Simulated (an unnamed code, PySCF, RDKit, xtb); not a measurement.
# Which structure has the formula CH3Se−?

Task: start from the formula CH3Se− (charge -1), draw up candidate structures, narrow them down in stages, and characterise the one that lies lowest at 200 K.

Plan: many cheap relaxations first (GFN2-xTB), then density-functional screening, relaxation at r2SCAN-D4/def2-SVPD, vibrations and a final energy. The numbers are computed, not measured.

4 further runs of the same task are left out: 4 set aside as unsound or not needed.

## Step 1: Drawing up candidates

All bonding patterns within simple valence rules are listed by program: one Lewis structure each, at most two rings and one unusual centre or charged pair. O–O, O–halogen and N–halogen bonds and N–N–N chains are not drawn. That gives 2 candidates.

| label | SMILES | spin |
| --- | --- | --- |
| c734 | [CH2-][SeH] | singlet |
| c796 | C[Se-] | singlet |

Candidates are built by distance geometry, with a force field where one applies, in up to four conformers (letters a to d). 10 starts with atoms placed at random are added, to find patterns that the rules miss.

## Step 2: Search with GFN2-xTB

All 12 starts are relaxed the same way. One of them, c649 (atoms placed at random), in full:

Contents of start.xyz:

```xyz
5
c649
C     -0.908490     0.441250     1.326620
Se     0.001590     0.297040    -1.331160
H     -0.922850    -0.328120     0.628460
H      0.828880    -0.754040    -1.377460
H     -0.857960    -1.230850    -0.618470
```

On the command line:

```sh
$ xtb start.xyz --gfn 2 --opt --chrg -1
```

Log, cut to the lines that bear on the results:

```text
* xtb version 6.7.1
[...]
          :  # basis functions                  17          :
[...]
          :  # electrons                        14          :
[...]
          :  Hamiltonian                  GFN2-xTB          :
[...]
          :  net charge                         -1          :
          :  unpaired electrons                  0          :
[...]
   *** convergence criteria satisfied after 37 iterations ***
[...]
   *** GEOMETRY OPTIMIZATION CONVERGED AFTER 19 ITERATIONS ***
[...]
   *** convergence criteria satisfied after 3 iterations ***
[...]
         ::                     SUMMARY                     ::
         :::::::::::::::::::::::::::::::::::::::::::::::::::::
         :: total energy              -6.891543966158 Eh    ::
         :: gradient norm              0.000784560702 Eh/a0 ::
         :: HOMO-LUMO gap              2.914428489765 eV    ::
         ::.................................................::
         :: SCC energy                -6.933096873267 Eh    ::
         :: -> isotropic ES            0.089526995793 Eh    ::
         :: -> anisotropic ES         -0.000505311643 Eh    ::
         :: -> anisotropic XC          0.008735727531 Eh    ::
         :: -> dispersion             -0.002429614191 Eh    ::
         :: repulsion energy           0.041552907109 Eh    ::
         :: add. restraining           0.000000000000 Eh    ::
         :: total charge              -1.000000000000 e     ::
         :::::::::::::::::::::::::::::::::::::::::::::::::::::
[...]
         7        2.0000           -0.1440438              -3.9196 (HOMO)
         8                         -0.0369405              -1.0052 (LUMO)
[...]
     #   Z          covCN         q      C6AA      α(0)
     1   6          1.903    -0.134    34.891     9.540
     2  34          2.551    -0.630   258.023    27.989
     3   1          0.924    -0.034     3.713     3.013
     4   1          0.802    -0.090     5.327     3.626
     5   1          0.767    -0.112     6.187     3.919
[...]
     #   Z sym  total        # sym  WBO       # sym  WBO       # sym  WBO
 ---------------------------------------------------------------------------
     1   6      3.412 --     2      2.180     3      0.908     5      0.166
                             4      0.158
     2  34      3.856 --     1      2.180     4      0.805     5      0.793
     3   1      0.999 --     1      0.908
     4   1      0.992 --     2      0.805     1      0.158
     5   1      0.987 --     2      0.793     1      0.166
 ---------------------------------------------------------------------------
[...]
molecular dipole:
                 x           y           z       tot (Debye)
 q only:        0.774       0.136       1.294
   full:        0.984      -0.293       0.859       3.403
molecular quadrupole (traceless):
[...]
          | TOTAL ENERGY               -6.891543966158 Eh   |
          | GRADIENT NORM               0.000784560702 Eh/α |
          | HOMO-LUMO GAP               2.914428489765 eV   |
           -------------------------------------------------
[...]
```

## Step 3: The minima found

12 of the 12 relaxations converged; 6 ended on a minimum already found. 6 distinct structures remain:

| label | start | SMILES after | spin | energy (kcal/mol) | note |
| --- | --- | --- | --- | --- | --- |
| c796a | drawn and random | C[Se-] | singlet | 0.0 |  |
| c734a | drawn and random | [CH2-][SeH] | singlet | 62.2 |  |
| c398 | random | [CH2-][SeH] | singlet | 62.6 |  |
| c649 | random | [CH][SeH2] ‡ | singlet | 118.2 |  |
| c972 | random | [C][Se].[H].[H][H] ‡ | singlet | 139.2 | fell apart |
| c725 | random | [C][SeH3] ‡ | singlet | 160.9 |  |

‡ marks the bonded skeleton alone, with all bonds drawn single: no Lewis structure was assigned that passes a check against the bond lengths.

## Step 4: Second filter: single points

A choice of the minima (the low ones first, few conformers of a pattern, up to a cap) and the lowest that fell apart get a single point at r2SCAN-D4/def2-SVPD on the tight-binding geometry, and one at HF/STO-3G for comparison. The lowest singlets are also tried as triplets at the same geometry (label ending in t). The first, c796a:

Contents of input.yaml:

```yaml
crystal:
  periodic: [false, false, false]
  atoms:
    - {symbol: C, position_ang: [-1.890874, 1.621446, 0.087332]}
    - {symbol: Se, position_ang: [-2.979908, 2.756414, 1.229422]}
    - {symbol: H, position_ang: [-2.313889, 0.619527, 0.085864]}
    - {symbol: H, position_ang: [-0.877140, 1.599967, 0.480641]}
    - {symbol: H, position_ang: [-1.892765, 2.030745, -0.920567]}
basis:
  gaussian: {orbitals: def2-SVPD}
total_charge: -1
hamiltonian: {xc: r2scan, dispersion: d4}
scf: {lower_state_search: "off"}
```

On the command line:

```sh
$ dft run input.yaml --threads 1 --pin off --max-ram 2610MiB --events-out events.jsonl --progress --plain --runs-dir runs
```

Log, cut to the lines that bear on the results:

```text
Warning: RAYON_NUM_THREADS=1 ignored (pool sized by the plan → 1); use --threads N
Functional definition: r2SCAN
  name "r2SCAN"
[...]
812 factors; their error is unknown
[...]
mean field -66426.86674081 eV, -2441.1423269773 hartree, gradient 6.8e-6 eV, S^2 0.000000; 0 other end points of the search recorded, 0 dependent functions left out
reference -66426.86675515 eV, -2441.1423275043 hartree; 22, 22 occupied and 63, 63 virtual orbitals, 812 factors
Total energy: -66426.88357392 eV, -2441.1429455829 hartree
Checks for a lower state left out: stability, starts, cluster_reference, orbital_swaps, neighbouring_geometries, increment
```

Run time: 1.7 s. Hardware: 1 thread of Arm Neoverse V2, shared host.

Relative energies in kcal/mol, each column from its lowest structure that stays in one piece:

| label | SMILES | spin | GFN2-xTB | HF/STO-3G | r2SCAN-D4/def2-SVPD |
| --- | --- | --- | --- | --- | --- |
| c796a | C[Se-] | singlet | 0.0 | 0.0 | 0.0 |
| c398 | [CH2-][SeH] | singlet | 62.6 | 85.6 | 49.1 |
| c734a | [CH2-][SeH] | singlet | 62.2 | 69.6 | 50.0 |
| c796at | C[Se-] | triplet | – | – | 71.1 |
| c398t | [CH2-][SeH] | triplet | – | – | 106.4 |
| c649 | [CH][SeH2] ‡ | singlet | 118.2 | 251.6 | 117.2 |
| c972 | [C][Se].[H].[H][H] ‡ | singlet | 139.2 | 229.9 | 129.5 |

‡ marks the bonded skeleton alone, with all bonds drawn single: no Lewis structure was assigned that passes a check against the bond lengths.

## Step 5: Third filter: density-functional geometries

3 candidates are relaxed at r2SCAN-D4/def2-SVPD (chosen among the lowest in one piece). The first, c796a:

Contents of input.yaml:

```yaml
crystal:
  periodic: [false, false, false]
  atoms:
    - symbol: C
      position_ang: [-1.890874, 1.621446, 0.087332]
    - symbol: Se
      position_ang: [-2.979908, 2.756414, 1.229422]
    - symbol: H
      position_ang: [-2.313889, 0.619527, 0.085864]
    - symbol: H
      position_ang: [-0.877140, 1.599967, 0.480641]
    - symbol: H
      position_ang: [-1.892765, 2.030745, -0.920567]
basis:
  gaussian: {orbitals: def2-SVPD}
total_charge: -1
hamiltonian: {xc: r2scan, dispersion: d4}
scf: {lower_state_search: "off"}
relax: {f_tol: 0.003}
```

On the command line:

```sh
$ dft run input.yaml --threads 1 --pin off --max-ram 2610MiB --events-out events.jsonl --progress --plain --runs-dir runs
```

Log, cut to the lines that bear on the results:

```text
Warning: RAYON_NUM_THREADS=1 ignored (pool sized by the plan → 1); use --threads N
[...]
Functional definition: r2SCAN
  name "r2SCAN"
[...]
812 factors; their error is unknown
[...]
mean field -66426.86674076 eV, -2441.1423269753 hartree, gradient 2.4e-6 eV, S^2 0.000000; 0 other end points of the search recorded, 0 dependent functions left out
[...]
reference -66426.86675509 eV, -2441.1423275023 hartree; 22, 22 occupied and 63, 63 virtual orbitals, 812 factors
relax step   1: F+E_penalty+E_count = -66426.88355953 eV  Δ(F+E_penalty+E_count) = +0.000e0 eV  max|allowed force component| = 5.489e-1 eV/Å  Δτ_max = 0.0000 Å  (14 SCF iters, accepted)
[...]
relax step   4: F+E_penalty+E_count = -66426.92786250 eV  Δ(F+E_penalty+E_count) = -1.064e-5 eV  max|allowed force component| = 5.395e-3 eV/Å  Δτ_max = 0.0006 Å  (13 SCF iters, accepted)
[...]
relax step   5: F+E_penalty+E_count = -66426.92786412 eV  Δ(F+E_penalty+E_count) = -1.626e-6 eV  max|allowed force component| = 6.711e-5 eV/Å  Δτ_max = 0.0003 Å  (12 SCF iters, accepted)
Total energy: -66426.92787834 eV, -2441.1445737400 hartree
Atom 0 at    -1.901561     1.632437     0.098923 Å, force     0.000065    -0.000066    -0.000059 eV/Å
Atom 1 at    -3.013326     2.791825     1.263703 Å, force    -0.000004    -0.000001     0.000003 eV/Å
Atom 2 at    -2.298153     0.604309     0.069850 Å, force     0.000006     0.000067     0.000008 eV/Å
Atom 3 at    -0.862790     1.584032     0.464697 Å, force    -0.000051     0.000011    -0.000002 eV/Å
Atom 4 at    -1.878744     2.015496    -0.934481 Å, force    -0.000016    -0.000012     0.000050 eV/Å
Dipole moment:     0.252462    -0.263274    -0.264500 e Å
Checks for a lower state left out: stability, starts, cluster_reference, orbital_swaps, neighbouring_geometries, increment
```

Wall time 9.6 s (1 thread of Arm Neoverse V2, shared host).

Energy change by step (eV): 0.0000, -0.0431, -0.0443, -0.0443, -0.0443.

After the run. Bond lengths: C1–Se2 1.984 Å, C1–H3 1.102 Å, C1–H4 1.102 Å, C1–H5 1.102 Å. Angles: Se2–C1–H3 111.0°, Se2–C1–H4 111.0°, Se2–C1–H5 111.0°, H3–C1–H4 107.9°, H3–C1–H5 107.9°, H4–C1–H5 107.9°.

## Step 6: After refinement

| label | spin | r2SCAN-D4/def2-SVPD (kcal/mol) | r2SCAN-D4/def2-SVPD, relaxed (kcal/mol) | time |
| --- | --- | --- | --- | --- |
| c796a | singlet | 0.0 | 0.0 | 9.6 s |
| c398 | singlet | 49.1 | 47.8 | 17 s |
| c734a | singlet | 50.0 | 50.3 | 17 s |

c796a: Bond lengths: C1–Se2 1.984 Å, C1–H3 1.102 Å, C1–H4 1.102 Å, C1–H5 1.102 Å. Angles: Se2–C1–H3 111.0°, Se2–C1–H4 111.0°, Se2–C1–H5 111.0°, H3–C1–H4 107.9°, H3–C1–H5 107.9°, H4–C1–H5 107.9°.

c398: Bond lengths: C1–Se2 1.903 Å, Se2–H3 1.557 Å, C1–H4 1.106 Å, C1–H5 1.106 Å. Angles: C1–Se2–H3 112.5°, Se2–C1–H4 110.8°, Se2–C1–H5 110.8°, H4–C1–H5 109.6°.

c734a: Bond lengths: C1–Se2 1.961 Å, C1–H3 1.110 Å, C1–H4 1.110 Å, Se2–H5 1.499 Å. Angles: C1–Se2–H5 100.8°, Se2–C1–H3 104.1°, Se2–C1–H4 104.1°, H3–C1–H4 106.9°.

## Step 7: Vibrations and thermal terms

The lowest few in one piece go on as finalists. Harmonic vibrations at r2SCAN-D4/def2-SVPD test each finalist and give the zero-point energy and the thermal terms. The first, c796a:

Contents of input.yaml:

```yaml
crystal:
  periodic: [false, false, false]
  atoms:
    - symbol: C
      position_ang: [-1.901561, 1.632437, 0.098923]
    - symbol: Se
      position_ang: [-3.013326, 2.791825, 1.263703]
    - symbol: H
      position_ang: [-2.298153, 0.604309, 0.069850]
    - symbol: H
      position_ang: [-0.862790, 1.584032, 0.464697]
    - symbol: H
      position_ang: [-1.878744, 2.015496, -0.934481]
basis:
  gaussian:
    orbitals: def2-SVPD
total_charge: -1
hamiltonian:
  xc: {name: r2SCAN}
  dispersion: d4
scf:
  lower_state_search: "off"
phonons: {}
```

On the command line:

```sh
$ dft run input.yaml --threads 1 --pin off --max-ram 2610MiB --events-out events.jsonl --progress --plain --runs-dir runs
```

Log, cut to the lines that bear on the results:

```text
Warning: RAYON_NUM_THREADS=1 ignored (pool sized by the plan → 1); use --threads N
Functional definition: r2SCAN
  name "r2SCAN"
[...]
812 factors; their error is unknown
[...]
mean field -66426.91097925 eV, -2441.1439527099 hartree, gradient 1.9e-6 eV, S^2 0.000000; 0 other end points of the search recorded, 0 dependent functions left out
[...]
reference -66426.91099346 eV, -2441.1439532322 hartree; 22, 22 occupied and 63, 63 virtual orbitals, 812 factors
[...]
812 factors; their error is unknown
mean field -66426.91086309 eV, -2441.1439484410 hartree, gradient 2.1e-6 eV, S^2 0.000000; 0 other end points of the search recorded, 0 dependent functions left out
[...]
reference -66426.91087730 eV, -2441.1439489633 hartree; 22, 22 occupied and 63, 63 virtual orbitals, 812 factors
[...]
812 factors; their error is unknown
[...]
reference -66426.91094271 eV, -2441.1439513671 hartree; 22, 22 occupied and 63, 63 virtual orbitals, 812 factors
Total energy: -66426.92787831 eV, -2441.1445737392 hartree
Atom 0 at    -1.901561     1.632437     0.098923 Å, force     0.000106    -0.000054    -0.000032 eV/Å
Atom 1 at    -3.013326     2.791825     1.263703 Å, force    -0.000004     0.000003     0.000003 eV/Å
Atom 2 at    -2.298153     0.604309     0.069850 Å, force    -0.000004     0.000046    -0.000003 eV/Å
Atom 3 at    -0.862790     1.584032     0.464697 Å, force    -0.000076     0.000017    -0.000008 eV/Å
Atom 4 at    -1.878744     2.015496    -0.934481 Å, force    -0.000021    -0.000012     0.000039 eV/Å
Dipole moment:     0.252460    -0.263275    -0.264500 e Å
Vibrations: 577.71 858.35 858.35 1234.41 1436.02 1436.02 2982.15 3069.15 3069.16 cm⁻¹, zero-point energy 0.962200 eV
Checks for a lower state left out: stability, starts, cluster_reference, orbital_swaps, neighbouring_geometries, increment
```

It took 33 s on 1 thread of Arm Neoverse V2, shared host.

## Step 8: Zero-point energy and free-energy terms

At 200 K and 1 atm, ideal gas, rigid rotor and harmonic oscillator:

| label | SMILES | spin | point group | lowest mode (cm⁻¹) | zero-point (kcal/mol) | G − E (kcal/mol) |
| --- | --- | --- | --- | --- | --- | --- |
| c796a | C[Se-] | singlet | C3v | 578 | 22.2 | 12.8 |
| c398 | [CH2-][SeH] | singlet | Cs | 487 | 18.2 | 8.3 |
| c734a | [CH2-][SeH] | singlet | Cs | 408 | 18.5 | 8.6 |

## Step 9: Energies at the top level

Single points at CCSD(T)/def2-TZVPPD on the refined geometries decide the order.

c796a, CCSD(T)/def2-TZVPPD:

Contents of input.yaml:

```yaml
crystal:
  periodic: [false, false, false]
  atoms:
    - {symbol: C, position_ang: [-1.901561, 1.632437, 0.098923]}
    - {symbol: Se, position_ang: [-3.013326, 2.791825, 1.263703]}
    - {symbol: H, position_ang: [-2.298153, 0.604309, 0.069850]}
    - {symbol: H, position_ang: [-0.862790, 1.584032, 0.464697]}
    - {symbol: H, position_ang: [-1.878744, 2.015496, -0.934481]}
basis:
  gaussian:
    orbitals: def2-TZVPPD.json
total_charge: -1
correlation:
  method: ccsd_t
  frozen_orbitals: {H: 0, C: 1, Se: 9}
```

The basis set def2-TZVPPD is read from a file made from the Basis Set Exchange's data (not shown).

On the command line:

```sh
$ dft run input.yaml --threads 1 --pin off --max-ram 2610MiB --events-out events.jsonl --progress --plain --runs-dir runs
```

Log, cut to the lines that bear on the results:

```text
Warning: RAYON_NUM_THREADS=1 ignored (pool sized by the plan → 1); use --threads N
Functional definition: HF
  name "HF"
[...]
857 factors; integrals over basis functions are off by at most 6.9e-4 eV
[...]
mean field -66381.82710824 eV, -2439.4871510092 hartree, gradient 1.5e-6 eV, S^2 0.000000; 0 other end points of the search recorded, 0 dependent functions left out
10 core orbitals not correlated: weight in the atoms' cores, before any rotation towards them, 1.000 or more for the frozen orbitals, at most 0.000 for the correlated occupied ones
reference -66381.82710824 eV, -2439.4871510092 hartree; 12, 12 occupied and 123, 123 virtual orbitals, 857 factors
second order -12.69165335 eV of doubles, -0.00000000 eV of singles
cycle   1  -12.80499813 eV  change   -1.1e-1 eV  update   7.3e-2
[...]
cycle   9  -13.16995985 eV  change   -1.2e-5 eV  update   1.5e-5
perturbative correction -0.52280509 eV, -0.0192127327 hartree
Total energy: -66395.51987318 eV, -2439.9903508395 hartree
```

Wall time 15 s (1 thread of Arm Neoverse V2, shared host); peak memory 0.66 GiB.

## Step 10: c398 at CCSD(T)/def2-TZVPPD

Contents of input.yaml:

```yaml
crystal:
  periodic: [false, false, false]
  atoms:
    - {symbol: C, position_ang: [0.147383, 0.387093, -0.188653]}
    - {symbol: Se, position_ang: [-0.295962, -1.422028, 0.199265]}
    - {symbol: H, position_ang: [-0.914278, -2.159472, -1.025049]}
    - {symbol: H, position_ang: [0.897547, 0.442072, -0.999718]}
    - {symbol: H, position_ang: [-0.754501, 0.959014, -0.476926]}
basis:
  gaussian: {orbitals: def2-TZVPPD.json}
total_charge: -1
correlation: {method: ccsd_t, frozen_orbitals: {H: 0, C: 1, Se: 9}}
```

The basis set def2-TZVPPD is read from a file made from the Basis Set Exchange's data (not shown).

On the command line:

```sh
$ dft run input.yaml --threads 1 --pin off --max-ram 2610MiB --events-out events.jsonl --progress --plain --runs-dir runs
```

Log, cut to the lines that bear on the results:

```text
Warning: RAYON_NUM_THREADS=1 ignored (pool sized by the plan → 1); use --threads N
Functional definition: HF
  name "HF"
[...]
857 factors; integrals over basis functions are off by at most 8.1e-4 eV
[...]
mean field -66379.43898515 eV, -2439.3993891044 hartree, gradient 2.5e-6 eV, S^2 0.000000; 0 other end points of the search recorded, 0 dependent functions left out
10 core orbitals not correlated: weight in the atoms' cores, before any rotation towards them, 1.000 or more for the frozen orbitals, at most 0.000 for the correlated occupied ones
reference -66379.43898515 eV, -2439.3993891044 hartree; 12, 12 occupied and 123, 123 virtual orbitals, 857 factors
second order -12.99033238 eV of doubles, -0.00000000 eV of singles
cycle   1  -13.03412351 eV  change   -4.4e-2 eV  update   8.5e-2
[...]
cycle  12  -13.44769953 eV  change   -1.7e-5 eV  update   1.1e-5
perturbative correction -0.58266543 eV, -0.0214125597 hartree
Total energy: -66393.46935011 eV, -2439.9149955066 hartree
```

It took 36 s on 1 thread of Arm Neoverse V2, shared host; peak memory 0.88 GiB.

## Step 11: The ranking

Energies in kcal/mol from c796a; G adds the thermal terms to the CCSD(T)/def2-TZVPPD energy. The columns left of the relaxed level are at the tight-binding geometries.

| label | SMILES | spin | GFN2-xTB | HF/STO-3G | r2SCAN-D4/def2-SVPD | r2SCAN-D4/def2-SVPD, relaxed | HF/def2-TZVPPD | MP2/def2-TZVPPD | CCSD(T)/def2-TZVPPD | G | share at equilibrium | T1 |
| --- | --- | --- | --- | --- | --- | --- | --- | --- | --- | --- | --- | --- |
| c796a | C[Se-] | singlet | 0.0 | 0.0 | 0.0 | 0.0 | 0.0 | 0.0 | 0.0 | 0.0 | 100.0 % | 0.008 |
| c398 | [CH2-][SeH] | singlet | 62.6 | 85.6 | 49.1 | 47.8 | 55.1 | 48.2 | 47.3 | 42.8 | < 0.1 % | 0.012 |
| c734a | [CH2-][SeH] | singlet | 62.2 | 69.6 | 50.0 | 50.3 | 55.7 | 49.8 | 48.8 | 44.7 | < 0.1 % | 0.012 |

Lowest found: c796a, `C[Se-]`, a singlet of point group C3v. Bond lengths: C1–Se2 1.984 Å, C1–H3 1.102 Å, C1–H4 1.102 Å, C1–H5 1.102 Å. Angles: Se2–C1–H3 111.0°, Se2–C1–H4 111.0°, Se2–C1–H5 111.0°, H3–C1–H4 107.9°, H3–C1–H5 107.9°, H4–C1–H5 107.9°.

```xyz
5

C    -1.9016    1.6324    0.0989
Se   -3.0133    2.7918    1.2637
H    -2.2982    0.6043    0.0698
H    -0.8628    1.5840    0.4647
H    -1.8787    2.0155   -0.9345
```

## Step 12: Density, orbitals and dipole (PBE0/def2-TZVPD)

Contents of input.yaml:

```yaml
basis:
  gaussian: {orbitals: def2-TZVPD}
crystal:
  periodic: [false, false, false]
  atoms:
    - {symbol: C, position_ang: [-1.901561, 1.632437, 0.098923]}
    - {symbol: Se, position_ang: [-3.013326, 2.791825, 1.263703]}
    - {symbol: H, position_ang: [-2.298153, 0.604309, 0.069850]}
    - {symbol: H, position_ang: [-0.862790, 1.584032, 0.464697]}
    - {symbol: H, position_ang: [-1.878744, 2.015496, -0.934481]}
total_charge: -1
hamiltonian: {xc: pbe0}
output: {forces: true, orbitals: {seedname: orbitals}}
```

On the command line:

```sh
$ dft run input.yaml --threads 1 --pin off --max-ram 2610MiB --events-out events.jsonl --progress --plain --runs-dir runs
```

Log, cut to the lines that bear on the results:

```text
Warning: RAYON_NUM_THREADS=1 ignored (pool sized by the plan → 1); use --threads N
Functional definition: PBE0
  name "PBE0"
[...]
780 factors; their error is unknown
[...]
mean field -66427.78546689 eV, -2441.1760895379 hartree, gradient 2.4e-5 eV, S^2 0.000000; 0 other end points of the search recorded, 0 dependent functions left out
[...]
reference -66427.78550446 eV, -2441.1760909186 hartree; 22, 22 occupied and 99, 99 virtual orbitals, 780 factors
Total energy: -66427.78550446 eV, -2441.1760909186 hartree
Atom 0 at    -1.901561     1.632437     0.098923 Å, force     0.102769    -0.107146    -0.107635 eV/Å
Atom 1 at    -3.013326     2.791825     1.263703 Å, force     0.113982    -0.118873    -0.119429 eV/Å
Atom 2 at    -2.298153     0.604309     0.069850 Å, force     0.077140     0.267921     0.026595 eV/Å
Atom 3 at    -0.862790     1.584032     0.464697 Å, force    -0.269685     0.031177    -0.068813 eV/Å
Atom 4 at    -1.878744     2.015496    -0.934481 Å, force    -0.024206    -0.073079     0.269282 eV/Å
Dipole moment:     0.241298    -0.251634    -0.252805 e Å
```

Run time: 2.9 s. Hardware: 1 thread of Arm Neoverse V2, shared host.

(Continued in part 2 of 2.)
